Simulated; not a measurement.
# PbSe2 (CdCl2 (3R octahedral) bulk): Wannier inputs, tried as typed

Which of these Wannier inputs for PbSe2 (CdCl2 (3R octahedral) bulk) end well? Each is run as it stands.

Computed with an electronic-structure code (plane waves, PAW; the settings change from run to run, as each input shows, unless a step's input says otherwise).

1 further run of the same task is left out (it didn't finish).

## Step 1: The starting structure

Symmetry: R-3m, No. 166, trigonal system. Conventional cell: a = 4.030 Å, b = 4.030 Å, c = 17.141 Å, α = 90.00°, β = 90.00°, γ = 120.00°. Pb (site symmetry -3m) is surrounded by 6 Se at 2.86 Å. Se (site symmetry 3m) is surrounded by 3 Pb at 2.86 Å.

Coordinates:

```
CELL_PARAMETERS angstrom
2.01505 1.16339 5.71372
-2.01505 1.16339 5.71372
0.00000 -2.32678 5.71372
ATOMIC_POSITIONS crystal
Pb 0.00000 0.00000 0.00000
Se 0.23628 0.23628 0.23628
Se 0.76372 0.76372 0.76372
```

The cell was relaxed beforehand with r2SCAN+rVV10; those runs aren't shown. No run includes spin-orbit coupling, which matters for Pb.

## Step 2: Input 1

input.yaml

```yaml
crystal:
  lattice:
    - [2.0150468107, 1.1633878186, 5.7137171184]
    - [-2.0150468107, 1.1633878186, 5.7137171184]
    - [0.0, -2.3267756372, 5.7137171184]
  atoms:
    - { symbol: Pb, position: [0.0, 0.0, 0.0] }
    - { symbol: Se, position: [0.2362761246, 0.2362761246, 0.2362761246] }
    - { symbol: Se, position: [0.7637238754, 0.7637238754, 0.7637238754] }
kpoints:
  mp_grid: { grid: [6, 6, 6] }
  band_path:
    path:
      - [[0.0, 0.0, 0.0], [0.5, 0.5, 0.5], [0.8056944625658, 0.1943055374342, 0.5]]
      - [[0.5, -0.1943055374342, 0.1943055374342], [0.5, -1.667176824453e-17, -1.667176824453e-17], [0.0, 0.0, 0.0], [0.3471527687171, -0.3471527687171, -3.386748602659e-17]]
      - [[0.6528472312829, -3.334353648906e-17, 0.3471527687171], [0.5, -3.334353648906e-17, 0.5], [0.0, 0.0, 0.0]]
    npoints: 10
hamiltonian:
  xc: pbe
scf:
  occupations: { method: fermi_dirac, width: 0.02 }
  n_extra_bands: 6
output:
  forces: false
  stress: false
  eigenvalues: true
  wannier:
    kmesh: [6, 6, 6]
    projections: [{ species: Se, l: p, shell: 4 }]
    minimise: true
    write_hr: true
    conv_tol: 1.0e-08
    max_iter: 1000
    disentanglement: { window: [-19.7, 28.42], frozen_window: [3.52, 8.3] }
```

On the command line:

```bash
$ dft run input.yaml --threads 4 --pin off --max-ram 3686MiB --backend cpu --events-out ev --progress --plain --runs-dir out
```

Standard output:

```text
Warning: RAYON_NUM_THREADS=4 ignored (pool sized by the plan → 4); use --threads N
basis.fft_grid_basis auto: the FFT boxes are laid along the combinations [[1, 0, -1], [0, 1, -1], [0, 0, 1]] of the cell's own vectors, 4.030, 4.030 and 6.169 Å long. The dense box has 27×27×45 points. Along the cell's own vectors, as sized, it would have 45×45×45, 2.78 times as many. Of the 12 symmetry operations that the crystal satisfies within crystal.symmetry.tolerance (time reversal apart; of a slab, those that keep its plane) the dense box along the cell's own vectors carries 12, and the one as laid loses 8 of those. basis.fft_grid_basis: typed keeps the cell's own vectors: state it where this run's energies or levels are differenced outside the engine with another run's, or held beside a run that keeps those vectors.
scf.n_extra_bands = 6 over 23 filled bands (N_el = 46.0): the run solves 29 bands
Engine: dft, aarch64-unknown-linux-gnu
Pseudopotentials: kind: paw
Pseudopotential: Pb, paw, valence charge 14, recommended cutoff 420 eV (normal), Pb.paw
Pseudopotential: Se, paw, valence charge 16, recommended cutoff 420 eV (normal), Se.paw
Functional definition: PBE
  parameter kappa = 0.804
  parameter beta = 0.06672455060314922
  exchange = pbe_x(kappa = kappa, mu = beta*pi^2/3)
  correlation = pbe_c(beta = beta)
Crystal: 3 atoms, lattice volume = 80.367 Å³
Basis set: ecut = 420 eV, 1585 PW (Γ), FFT grids on a1−a3, a2−a3, a3
Bands: 29, of which v1, the nominal top of the filled ones, is band 23 counted from 1 (22 counted from 0)
Symmetry: 12 space group operations
Space group: R-3m (ITA 166), of the structure as read, at distance tolerance 4.3e-5 Å
k-points: 32 of 216
Non-local potential: Pb, projectors of the file, l = 0: 2, l = 1: 2, l = 2: 2, l = 3: 2
Non-local potential: Se, projectors of the file, l = 0: 2, l = 1: 2, l = 2: 3, l = 3: 1
PAW form: soft (Blöchl's): semilocal exchange-correlation on the pseudo side does not see the compensation charge
PAW one-centre angular grid: Pb, 590 points (default); XC on 64 Gauss nodes
PAW one-centre angular grid: Se, 590 points (default); XC on 64 Gauss nodes
Initial density: superposition of atomic densities (neutral atoms: chi_scale 0, normalization atom), corrected by the library's trained network
Initial wavefunctions: pseudopotential atomic-orbital guess
Functional: x = pbe(κ = 0.804, μ = 0.2195149727645171), c = pbe(β = 0.06672455060314922)
SCF iter   1: F=—  HF=-22844.669360 eV  |F-HF|=—  |Δ(HF+E_count)|=         —  Δρ=1.70e-3  dr2=3.29e-3  ethr=1.77e-3  ⟨swp⟩=6.9  Hψ=4097  notcnv=0
preconditioner: auto → LDOS  [insulator: Δε(μ)=0.057 eV  Ē_g=14.571 eV  σ=0.020 eV  W_gap=0.60  n_scr=22 (ndim 8)  ℏωp=21.1 eV  f_vac=0.044  D(μ)=2.16/eV (n_scr^D=16)  ε∞_Penn≈3.1  β→1.0]
SCF iter   2: F=—  HF=-22844.668491 eV  |F-HF|=—  |Δ(HF+E_count)|=   8.69e-4  Δρ=6.80e-4  dr2=4.36e-4  ethr=7.14e-6  ⟨swp⟩=2.3  Hψ=1989  notcnv=0  defer=46
SCF iter   3: F=—  HF=-22844.668318 eV  |F-HF|=—  |Δ(HF+E_count)|=   1.73e-4  Δρ=2.38e-4  dr2=4.78e-5  ethr=9.47e-7  ⟨swp⟩=2.0  Hψ=1761  notcnv=0  defer=46
SCF iter   4: F=—  HF=-22844.668301 eV  |F-HF|=—  |Δ(HF+E_count)|=   1.69e-5  Δρ=6.59e-5  dr2=2.61e-6  ethr=1.04e-7  ⟨swp⟩=2.0  Hψ=1619  notcnv=0  defer=46
SCF iter   5: F=—  HF=-22844.668301 eV  |F-HF|=—  |Δ(HF+E_count)|=   5.12e-8  Δρ=1.07e-5  dr2=1.38e-7  ethr=5.67e-9  ⟨swp⟩=2.0  Hψ=1271  notcnv=0  defer=46
SCF iter   6: F=-22844.668301 eV  HF=-22844.668301 eV  |F-HF|=4.15e-9  |Δ(HF+E_count)|=   4.34e-9  Δρ=2.22e-6  dr2=4.61e-9  ethr=2.17e-10  ⟨swp⟩=7.7  Hψ=3468  notcnv=0
SCF 1 converged in 6 iterations: F = -22844.668301 eV  dr2 = 4.61e-9
NSCF: frozen V_eff on 73 k-points
NSCF: frozen V_eff on 35 k-points
WARN: eigensolver did not converge in 2 slots of this pass, the one above among them; of largest residual over every band (k=34): 1 band(s) unlocked (lowest unlocked band 28, counted from 0; max residual 3.00e-5 eV among the unlocked bands, 3.00e-5 eV over every band); of lowest unlocked band (k=3): band 28
the Wannier pass solved 35 of the 216 points of its mesh, and has the states at the others by symmetry: states obtained by the crystal's operations at points that were solved too leave a residual of 2.56e-13 eV (read by the count's bands and the next), within 8.33e-6 eV
NSCF: frozen V_eff on 35 k-points
the Wannier pass solved 35 of the 216 points of its mesh, and has the states at the others by symmetry: states obtained by the crystal's operations at points that were solved too leave a residual of 3.58e-13 eV (read by the count's bands and the next), within 8.33e-6 eV
NSCF: frozen V_eff on 35 k-points
the Wannier pass solved 35 of the 216 points of its mesh, and has the states at the others by symmetry: states obtained by the crystal's operations at points that were solved too leave a residual of 4.74e-13 eV (read by the count's bands and the next), within 8.33e-6 eV
NSCF: frozen V_eff on 35 k-points
the Wannier pass solved 35 of the 216 points of its mesh, and has the states at the others by symmetry: states obtained by the crystal's operations at points that were solved too leave a residual of 5.05e-13 eV (read by the count's bands and the next), within 8.33e-6 eV
SCF converged after 6 iterations
Free energy (F): -22844.668301 eV
Harris-Foulkes:  -22844.668301 eV  (|F-HF|=4.15e-9)
Internal energy: -22844.665326 eV  (E = F + TS)
E sigma→0 (E₀):  -22844.666813 eV
Entropy (-TS):   -0.002975 eV (-0.992 meV/atom)
Fermi energy:    8.426756 eV
--- Per-component energies (eV) ---
  E_band       = -805.735164
  E_kinetic    = 525.768161
  E_local      = -5905.484403  (includes V_loc(G=0)·N_el)
  E_nonlocal   = -839.355311
  E_hartree    = 2821.752748
  E_xc         = -427.240190
  E_vxc        = -326.508402  (∫ρ·V_xc dr)
  E_paw        = -14232.355162  (= ΣΔE_a)
  E_vpaw       = 96.341593  (= ΣTr[D̂ρ^β])
  E_aug_tail   = -0.001063  (compensation charges beyond the density's cutoff)
  E_ewald      = -4787.750104
  E_smearing   = -0.002975  (= −TS)
  E_closure    = -0.000000  (closes the sum)
  Σ components = -22844.668301   (vs F -22844.668301, Δ=0.00e0)
--- Band table (eV; the first three rows and the last of 32) ---
  k-point 0: bands = ["-38.7477", "-38.7472", "-38.7430", "-38.7430", "-38.7415", "-38.7415", "-38.7254", "-38.7254", "-38.7252", "-38.7252", "-8.1457", "-8.1457", "-8.1021", "-8.0696", "-8.0696", "-5.3847", "-3.4282", "1.1177", "7.5747", "7.5747", "7.7450", "7.7699", "7.7699", "8.1277", "11.3697", "12.4205", "12.4205", "16.2665", "16.5219"]
  k-point 1: bands = ["-38.7476", "-38.7472", "-38.7430", "-38.7429", "-38.7416", "-38.7414", "-38.7254", "-38.7254", "-38.7252", "-38.7251", "-8.1804", "-8.1313", "-8.0916", "-8.0790", "-8.0671", "-5.1405", "-3.3291", "1.1636", "5.7230", "6.3123", "7.2143", "7.5861", "8.3372", "9.3342", "11.9313", "12.4755", "12.9761", "15.9700", "17.0090"]
  k-point 2: bands = ["-38.7475", "-38.7472", "-38.7431", "-38.7428", "-38.7418", "-38.7414", "-38.7255", "-38.7254", "-38.7252", "-38.7249", "-8.2583", "-8.1160", "-8.1036", "-8.0563", "-8.0482", "-4.4613", "-3.2458", "0.9212", "4.7429", "5.1735", "6.6663", "7.2238", "7.3568", "9.2888", "12.2608", "13.7511", "13.8741", "15.4474", "17.1620"]
  k-point 31: bands = ["-38.7477", "-38.7472", "-38.7429", "-38.7429", "-38.7416", "-38.7416", "-38.7254", "-38.7254", "-38.7252", "-38.7252", "-8.1452", "-8.1452", "-8.1008", "-8.0694", "-8.0694", "-4.7595", "-4.4314", "2.0385", "5.9970", "7.1307", "7.1307", "8.2120", "8.2120", "10.2902", "11.1707", "12.7558", "12.7558", "14.8531", "17.1407"]
Wannier search: line search 1 of at most 1000: gauge-dependent spread (as the search counts it) 0.5379173 Å², largest recent change 1.9e-1 Å² and fall left 1.1e-3 Å² against conv_tol 1.0e-8 Å², 0 stops escaped
```

It took 18 s on 4 threads of Arm Neoverse V1, shared host; peak memory 0.69 GiB.

The eigensolver's warning concerns residuals under 0.0001 eV, too small to move the results.

The windows are typed on the program's own energy scale, on which the last band filled by count tops at 8.70 eV (the bands overlap, so it is not filled everywhere).

The head of wannier.spreads.toml:

```toml
omega_i_ang2 = 18.328457786376518
omega_d_ang2 = 0.02606167229035115
omega_od_ang2 = 0.26766952060450544
omega_total_ang2 = 18.622188979271375
least_projectability = 0.45090443434022404
b_vectors_match_mmn = true
n_iter = 22
converged = true
rejected_fitted_steps = 0
dis_converged = true
dis_n_iter = 175
dis_n_moved = 0
dis_level_miss = 0.011264752105180121
```

The functions (centres in Å, on-site energies from the highest level of the last filled band):

```
n       x       y       z  spread (Å²)  on-site (eV)  nearest atoms  distance (Å)
1   0.197   0.114   4.262        3.104        -1.921            Se2          0.31
2  -0.197   0.114   4.262        3.104        -1.921            Se2          0.31
3   0.000  -0.228   4.262        3.104        -1.921            Se2          0.31
4  -0.197  -0.114  12.879        3.104        -1.921            Se3          0.31
5   0.197  -0.114  12.879        3.104        -1.921            Se3          0.31
6   0.000   0.228  12.879        3.104        -1.921            Se3          0.31
```

Along the path each interpolated band stays within 0.04, 0.02, 0.02, 0.07, 0.08, 1.04 eV of the nearest computed level, from the lowest band up; bands outside the frozen window needn't match, and between the mesh's points a coarse mesh lets the others stray too.

Misses of an eV or more mean that the model does not follow those bands.

(Part 1 of 2 ends here.)
